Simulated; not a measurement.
# UPBE/def2-SVPD run of C3H3 (cyclopropenyl radical)

Aim: the electronic atomisation energy of C3H3 (cyclopropenyl radical) at UPBE/def2-SVPD, from 3 runs. 

Program for the calculation: unnamed code.

30 further runs of the same task are left out: 30 set aside as unsound or not needed.

**1. The structure to begin with**

The species is C3H3 (6 atoms), meant as a doublet with charge 0. SMILES: `[CH]1C=C1`. The coordinates come from a PBE0-D4/def2-TZVP relaxation.

Bond lengths: C1–C2 1.451 Å, C1–C3 1.451 Å, C2–C3 1.307 Å, C1–H4 1.090 Å, C2–H5 1.077 Å, C3–H6 1.077 Å. Angles: C1–C2–C3 63.2°, C2–C1–C3 53.5°, C1–C3–C2 63.2°, C1–C2–H5 148.3°, C3–C2–H5 148.5°, C2–C1–H4 129.6°, C3–C1–H4 129.6°, C1–C3–H6 148.3°, C2–C3–H6 148.5°.

**2. A single-point energy at UPBE/def2-SVPD**

Input file run.yaml:

```yaml
crystal:
  periodic: [false, false, false]
  atoms:
    - {symbol: C, position_ang: [-0.672510, -0.511460, -0.389220]}
    - {symbol: C, position_ang: [0.569550, 0.236690, -0.449260]}
    - {symbol: C, position_ang: [0.154530, -0.120620, 0.737460]}
    - {symbol: H, position_ang: [-1.684210, -0.200530, -0.649440]}
    - {symbol: H, position_ang: [1.315420, 0.727680, -1.051860]}
    - {symbol: H, position_ang: [0.317210, -0.131770, 1.802310]}
basis:
  gaussian:
    orbitals: def2-SVPD
magnetization:
  spin_polarized: true
  initial_magnetization: 1
hamiltonian:
  xc: pbe
accuracy: high
output:
  orbitals: {seedname: orbitals}
```

Command:

```bash
dft run run.yaml --threads 1 --pin off --max-ram 3480MiB --events-out events.jsonl --progress --plain --runs-dir runs
```

The program printed:

```text
Warning: RAYON_NUM_THREADS=1 ignored (pool sized by the plan → 1); use --threads N
Functional definition: PBE
  name "PBE"
  parameter kappa = 0.804
  parameter beta = 0.06672455060314922
  exchange = pbe_x(kappa = kappa, mu = beta*pi^2/3)
  correlation = pbe_c(beta = beta)
1665 factors; integrals over basis functions are off by at most 3.0e-9 eV
mean field evaluation 1: about -3143.0671 eV, gradient 3.2e1 eV
mean field evaluation 2: about -3135.7081 eV, gradient 4.9e1 eV
mean field evaluation 4: about -3148.8426 eV, gradient 3.4e0 eV
mean field evaluation 8: about -3148.8987 eV, gradient 3.4e-2 eV
mean field evaluation 16: about -3148.8987 eV, gradient 1.8e-6 eV
mean field -3148.89866832 eV, -115.7198916607 hartree, gradient 2.2e-8 eV, S^2 0.752466; 1 other end points of the search recorded, 0 dependent functions left out
reference -3148.89867172 eV, -115.7198917855 hartree; 11, 10 occupied and 73, 74 virtual orbitals, 1665 factors
Total energy: -3148.89867172 eV, -115.7198917855 hartree
```

It took 5.1 s on 1 thread of Arm Neoverse V2, shared host; peak memory 0.22 GiB.

**3. The C atom at the same level**

Input file molecule.yaml:

```yaml
crystal:
  periodic: [false, false, false]
  atoms:
    - {symbol: C, position_ang: [0.000000, 0.000000, 0.000000]}
basis:
  gaussian:
    orbitals: def2-SVPD
magnetization:
  spin_polarized: true
  initial_magnetization: 2
hamiltonian:
  xc: {name: PBE}
accuracy: high
```

Command:

```bash
dft run molecule.yaml --threads 1 --pin off --max-ram 3480MiB --events-out events.jsonl --progress --plain --runs-dir runs
```

The program printed (excerpt; [...] marks lines left out):

```text
Warning: RAYON_NUM_THREADS=1 ignored (pool sized by the plan → 1); use --threads N
[... 6 set-up lines as earlier in the session ...]
163 factors; integrals over basis functions are off by at most 3.2e-9 eV
mean field evaluation 1: about -1027.1256 eV, gradient 4.8e0 eV
mean field evaluation 2: about -1027.2346 eV, gradient 2.7e0 eV
mean field evaluation 4: about -1027.2896 eV, gradient 2.6e-3 eV
mean field evaluation 8: about -1027.2894 eV, gradient 1.1e-5 eV
mean field evaluation 16: about -1027.2894 eV, gradient 5.7e-5 eV
mean field evaluation 32: about -1027.2894 eV, gradient 5.5e-8 eV
mean field -1027.28937083 eV, -37.7521880564 hartree, gradient 5.5e-8 eV, S^2 2.002894; 2 other end points of the search recorded, 0 dependent functions left out
reference -1027.28937322 eV, -37.7521881442 hartree; 4, 2 occupied and 16, 18 virtual orbitals, 163 factors
Total energy: -1027.28937322 eV, -37.7521881442 hartree
```

Run time: 0.4 s. Hardware: 1 thread of Arm Neoverse V2, shared host.

**4. The H atom**

Input file in.yaml:

```yaml
crystal:
  periodic: [false, false, false]
  atoms:
    - symbol: H
      position_ang: [0.000000, 0.000000, 0.000000]
basis:
  gaussian: {orbitals: def2-SVPD}
total_charge: 0
magnetization: {spin_polarized: true, initial_magnetization: 1}
hamiltonian: {xc: pbe}
accuracy: high
```

Run the same way, it converges to -0.49863 Eh (log not shown).

**5. Results**

At UPBE/def2-SVPD:

| quantity | value |
| --- | --- |
| molecule: total energy | -115.71989 Eh |
| molecule: HOMO energy (highest over α and β) | -3.57 eV |
| molecule: LUMO energy (lowest over α and β) | -1.74 eV |
| molecule: ⟨S²⟩ | 0.752 |
| C atom: total energy | -37.75219 Eh |
| C atom: ⟨S²⟩ | 2.003 |
| H atom: total energy | -0.49863 Eh |
| H atom: ⟨S²⟩ | 0.750 |
| electronic atomisation energy | 26.325 eV |

Taking the molecule apart into free atoms costs 26.33 eV (2540 kJ/mol), before zero-point energy and without spin-orbit coupling.
